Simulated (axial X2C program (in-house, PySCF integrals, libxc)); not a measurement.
# All-electron X2C curves of MoN, part 2 of 2

Computed with an in-house X2C program for linear molecules on PySCF integrals; all-electron X2C, Mo dyall-cv3z, N dyall-av3z. The steps go on from the part before.

### Step 9. PBE0, 2c

State followed: Ω = 3/2 (excess of +ω over −ω: ω = 1/2, ω = -3/2, ω = 5/2). The scan is laid around 1.610 Å, a first estimate of the minimum, and this SCF restarts from the orbitals of the search.

Output at 1.610 Å:

```text
two-component X2C + atomic mean field  PBE0
basis functions 211  fitting functions 972  grid points 5076
iter        total energy     max residual
   1      -4101.246726533     1.45e-05
   2      -4101.246726533     3.16e-05
   3      -4101.246726545     9.13e-06
   4      -4101.246726548     3.41e-06
   5      -4101.246726549     1.11e-06
converged
one-electron -5846.04688221  Coulomb 1781.30904877  exact exchange -32.25422109  xc functional -98.98567656  nuclear repulsion 96.63236025  atomic mean-field constant -1.90135571
```

Along the bond, energies from the lowest point:

```
R (Å)  E (eV)  μ (D)  HOMO (eV)  LUMO (eV)  iterations
1.401  1.8120  -1.66      -5.03      -1.93          14
1.465  0.7660  -2.17      -5.19      -2.03          14
1.513  0.3080  -2.53      -5.30      -2.09          15
1.562  0.0681  -2.85      -5.40      -2.14          15
1.610  0.0000  -3.14      -5.50      -2.17           5
1.666  0.0848  -3.44      -5.59      -2.19          16
1.723  0.2935  -3.67      -5.67      -2.22          16
1.795  0.6630  -3.86      -5.74      -2.29          16
1.884  1.1576  -3.95      -5.79      -2.29          17
2.013  1.8311  -3.96      -5.81      -2.19          16
```

Dipoles are positive if N is the positive end.

Outer spinors at the reference distance:

```
   ω  occupied  ε (eV)             atomic character     λ mixture
-1/2       yes  -19.65  59% N s, 19% Mo d, 10% Mo p        100% σ
 1/2       yes  -19.09   58% N s, 21% Mo d, 9% Mo p        100% σ
-1/2       yes   -9.13            50% Mo d, 44% N p   99% π, 1% σ
 3/2       yes   -9.08            50% Mo d, 44% N p        100% π
 1/2       yes   -9.04   55% N p, 35% Mo d, 3% Mo f  86% π, 14% σ
-3/2       yes   -8.98   57% N p, 34% Mo d, 3% Mo f        100% π
 1/2       yes   -8.93    45% N p, 39% Mo d, 8% N s  86% σ, 14% π
-1/2       yes   -8.64    55% N p, 30% Mo d, 6% N s   99% σ, 1% π
-3/2       yes   -6.96                     96% Mo d        100% δ
 5/2       yes   -6.79             96% Mo d, 2% N d        100% δ
 1/2       yes   -5.50  55% Mo s, 20% N p, 11% Mo p        100% σ
-1/2        no   -2.17  61% Mo s, 12% N p, 11% Mo p        100% σ
-1/2        no   -1.99  50% Mo p, 24% Mo d, 22% N p        100% π
 3/2        no   -1.90  50% Mo p, 25% Mo d, 22% N p   99% π, 1% δ
 3/2        no   -1.46             94% Mo d, 3% N d   99% δ, 1% π
```

PBE0 fields in the half plane through the axis: z from -2.4 to 3.9 Å across, distance from the axis 0.15 to 2.25 Å upwards; Mo lies at z = 0 and N at z = 1.610 Å; the ELF is damped to zero where the density is low.

log10 density (e/bohr³). Ten even steps from '0' (-5.14 ) to '9' (1.66 ):
```
1222233333332222111000
2223333333333332221100
2233344444444333322110
2333444555444444332211
2334445555555555443221
2334456666656665543321
3334556777666666544322
3344567898767876654322
```

ELF. Ten even steps from '0' (0.00 ) to '9' (0.92 ):
```
0013444443210000000000
0134555543211100000000
1345544443222221100000
2444333443234544321000
3443223453236777653100
4532124786348889875200
5532247737558789986310
5532368253767319997410
```

Re = 1.608 Å, ωe = 1126 cm⁻¹, ωexe = 8.11 cm⁻¹, Be = 0.5319 cm⁻¹, De = 5.00 eV, μ = -3.14 D.

### Step 10. HF, 2c

The SCF at the reference distance of 1.610 Å:

```text
two-component X2C + atomic mean field  HF
basis functions 211  fitting functions 972  grid points 5076
iter        total energy     max residual
   1      -4099.023713249     2.70e-01
   2      -4099.049617226     1.35e-02
   3      -4099.050485626     1.92e-02
   4      -4099.056307745     6.00e-03
   5      -4099.058642388     5.99e-03
   6      -4099.060948805     4.75e-03
   7      -4099.065544243     3.54e-03
   8      -4099.068130133     1.34e-03
   9      -4099.068098976     1.63e-03
  10      -4099.068275542     5.30e-04
  11      -4099.068284095     5.50e-04
  12      -4099.068305900     3.43e-04
  13      -4099.068317456     2.08e-04
  14      -4099.068323030     5.21e-05
  15      -4099.068323414     2.32e-05
  16      -4099.068323434     1.19e-05
  17      -4099.068323440     2.54e-06
  18      -4099.068323441     1.90e-06
converged
one-electron -5845.02201207  Coulomb 1780.41659029  exact exchange -129.19390620  xc functional 0.00000000  nuclear repulsion 96.63236025  atomic mean-field constant -1.90135571
```

No constants are quoted: too few points lie around the minimum for a second fit to confirm the first.

### Step 11. PBE50, 2c

The SCF at the reference distance of 1.610 Å:

```text
two-component X2C + atomic mean field  PBE50
basis functions 211  fitting functions 972  grid points 5076
iter        total energy     max residual
   1      -4101.286647750     9.05e-02
   2      -4101.289835963     4.88e-03
   3      -4101.287736677     1.27e-02
   4      -4101.290433126     1.09e-03
   5      -4101.290522838     9.04e-04
   6      -4101.290598933     6.10e-04
   7      -4101.290683361     4.53e-04
   8      -4101.290699663     8.11e-05
   9      -4101.290700673     3.71e-05
  10      -4101.290700845     2.16e-05
  11      -4101.290700891     1.19e-05
  12      -4101.290700906     6.91e-06
  13      -4101.290700908     2.01e-06
converged
one-electron -5845.99679877  Coulomb 1781.28825069  exact exchange -64.53315853  xc functional -66.77999884  nuclear repulsion 96.63236025  atomic mean-field constant -1.90135571
```

Re = 1.591 Å, ωe = 1110 cm⁻¹, ωexe = 16.5 cm⁻¹, Be = 0.5433 cm⁻¹, De = 3.95 eV, μ = -3.18 D.

### Step 12. Correlated methods, 2c

Correlated methods: 19 electrons correlated (frozen shells, counted by type: Mo 3 s, 2 p, 1 d; N 1 s), 293 virtual spinors in MP2, 110 natural virtuals in coupled cluster.

Output of the correlated part at 1.610 Å:

```text
correlated 19  virtual 293  natural virtual 110  E(MP2) -0.661338020  MP2 remainder -0.033907917
iter   CCSD correlation   residual
   1     -0.578998278   2.54e-01
   2     -0.606716776   1.39e-01
   3     -0.620021766   6.05e-02
   4     -0.625845507   3.47e-02
   5     -0.628250432   1.52e-02
   6     -0.628572894   5.33e-03
   7     -0.628659837   2.11e-03
   8     -0.628705162   7.55e-04
   9     -0.628679377   3.37e-04
  10     -0.628693794   1.51e-04
  11     -0.628687670   5.74e-05
  12     -0.628689270   2.51e-05
  13     -0.628688525   1.50e-05
  14     -0.628687799   9.21e-06
  15     -0.628687444   5.20e-06
  16     -0.628687268   2.28e-06
  17     -0.628687199   9.74e-07
  18     -0.628687226   4.96e-07
  19     -0.628687218   2.53e-07
(T) -0.033901026  T1 0.0797  D1 0.1669  max T2 0.066
```

MP2: No constants are quoted: the reference is strongly spin-contaminated.

CCSD: Re = 1.610 Å, ωe = 1130 cm⁻¹, ωexe = 7.79 cm⁻¹, Be = 0.531 cm⁻¹, De = 4.34 eV. T1 at Re = 0.056 (Lee–Taylor, the printed value over √2).

CCSD(T): Re = 1.609 Å, ωe = 1168 cm⁻¹, ωexe = 7.48 cm⁻¹, Be = 0.5312 cm⁻¹, De = 4.88 eV. T1 at Re = 0.056 (Lee–Taylor, the printed value over √2).

### Step 13. A higher determinant, 2c

State: Ω = 1/2 (excess of +ω over −ω: ω = -1/2, ω = -3/2, ω = 5/2).

Output at the reference distance:

```text
two-component X2C + atomic mean field  PBE0
basis functions 211  fitting functions 972  grid points 5076
iter        total energy     max residual
   1      -4101.215456177     2.35e-05
   2      -4101.215456196     3.44e-05
   3      -4101.215456211     1.28e-05
   4      -4101.215456219     6.39e-06
   5      -4101.215456223     1.37e-06
   6      -4101.215456223     5.39e-07
converged
one-electron -5845.63848144  Coulomb 1780.88733730  exact exchange -32.24167925  xc functional -98.95363738  nuclear repulsion 96.63236025  atomic mean-field constant -1.90135571
```

```
R (Å)  E above the lowest PBE0 point (eV)
1.401                               2.496
1.465                               2.826
1.513                               2.327
1.562                               2.037
1.610                               0.851
1.666                               1.934
1.723                               2.086
1.795                                 n/a
1.884                                 n/a
```

No constants are quoted: the dipole of the solution doesn't run smoothly along the scan, a sign that its character may change, so the fit is set aside.

### Step 14. The 2c curves together

Energy (eV) of the followed determinant, 2c, from each level's lowest point:

```
R (Å)   PBE0     HF  MP2 (spin-contaminated)   CCSD  CCSD(T)  PBE50
1.401  1.812  2.296                    1.466    n/a      n/a  1.525
1.465  0.766  1.366                    0.351  0.798    0.851  0.582
1.513  0.308  0.946                    0.000  0.322    0.343  0.195
1.562  0.068  0.673                    0.060  0.073    0.076  0.018
1.610  0.000  0.480                    0.387  0.000    0.000  0.000
1.666  0.085  0.309                    0.872  0.082    0.088  0.117
1.723  0.294  0.178                    1.335  0.289    0.310  0.316
1.795  0.663  0.063                    1.836  0.652    0.709  0.611
1.884  1.158  0.000                    2.313    n/a      n/a  0.971
2.013  1.831  0.036                    2.856    n/a      n/a  1.460
```

The whole job took 11 min on 1 thread of AMD EPYC 7B13 (Zen 3), shared host; peak memory 1.7 GiB.

### Step 15. What came out

This closing draws on all 2 parts.

Lowest determinant that the search found at its distance, spin-free: M_S = 3/2, Λ = 0 (beyond closed shells: σα, δ+α, δ-α).

Lowest determinant that the search found at its distance, 2c: Ω = 3/2 (excess of +ω over −ω: ω = 1/2, ω = -3/2, ω = 5/2).

```json
{"Hamiltonian": "spin-free", "level": "PBE0", "Re (Å)": "1.609", "ωe (cm⁻¹)": "1126", "De (eV)": "5.00", "μ (D)": "-3.14"}
{"Hamiltonian": "spin-free", "level": "CCSD", "Re (Å)": "1.610", "ωe (cm⁻¹)": "1133", "De (eV)": "4.34", "μ (D)": "n/a"}
{"Hamiltonian": "spin-free", "level": "CCSD(T)", "Re (Å)": "1.609", "ωe (cm⁻¹)": "1171", "De (eV)": "4.88", "μ (D)": "n/a"}
{"Hamiltonian": "spin-free", "level": "PBE50", "Re (Å)": "1.592", "ωe (cm⁻¹)": "1110", "De (eV)": "3.95", "μ (D)": "-3.18"}
{"Hamiltonian": "2c", "level": "PBE0", "Re (Å)": "1.608", "ωe (cm⁻¹)": "1126", "De (eV)": "5.00", "μ (D)": "-3.14"}
{"Hamiltonian": "2c", "level": "CCSD", "Re (Å)": "1.610", "ωe (cm⁻¹)": "1130", "De (eV)": "4.34", "μ (D)": "n/a"}
{"Hamiltonian": "2c", "level": "CCSD(T)", "Re (Å)": "1.609", "ωe (cm⁻¹)": "1168", "De (eV)": "4.88", "μ (D)": "n/a"}
{"Hamiltonian": "2c", "level": "PBE50", "Re (Å)": "1.591", "ωe (cm⁻¹)": "1110", "De (eV)": "3.95", "μ (D)": "-3.18"}
```

Dipoles are positive if N is the positive end. No constants: spin-free HF (too few points lie around the minimum for a second fit to confirm the first); spin-free MP2 (the reference is strongly spin-contaminated); 2c HF (too few points lie around the minimum for a second fit to confirm the first); 2c MP2 (the reference is strongly spin-contaminated).

Time per point (s) on 1 thread of AMD EPYC 7B13 (Zen 3), shared host (2c runs; CCSD comes with the CCSD(T) run); the times are rough: PBE0 0.84, CCSD(T) 38, PBE50 0.91.

**Reading.** At CCSD(T), going from spin-free to two-component changes Re by 0 mÅ, ωe by -0.3 %; the spin-free picture holds up (part of it comes from the scalar share of the two-electron terms). De moves by 0.00 eV; both De rest on single-determinant atoms, which can miss part of an open shell's spin–orbit lowering.

De refers to Mo + N, each in the lowest determinant found, which need not be this curve's own limit. Each curve is one determinant whose occupation by symmetry is held fixed; it was picked as the lowest of a PBE0 search that is not exhaustive. De is counted from the lowest determinant-based energies of the atoms at the same level, without counterpoise correction. Density functionals use the spin component along the axis (collinear). CCSD and (T) use frozen natural virtuals with an MP2 correction for the truncation. With several unpaired electrons one determinant need not be a pure state. The spin-free determinant is spin-contaminated at some levels. T1 at Re is 0.056 (Lee–Taylor), above the customary mark of 0.02.
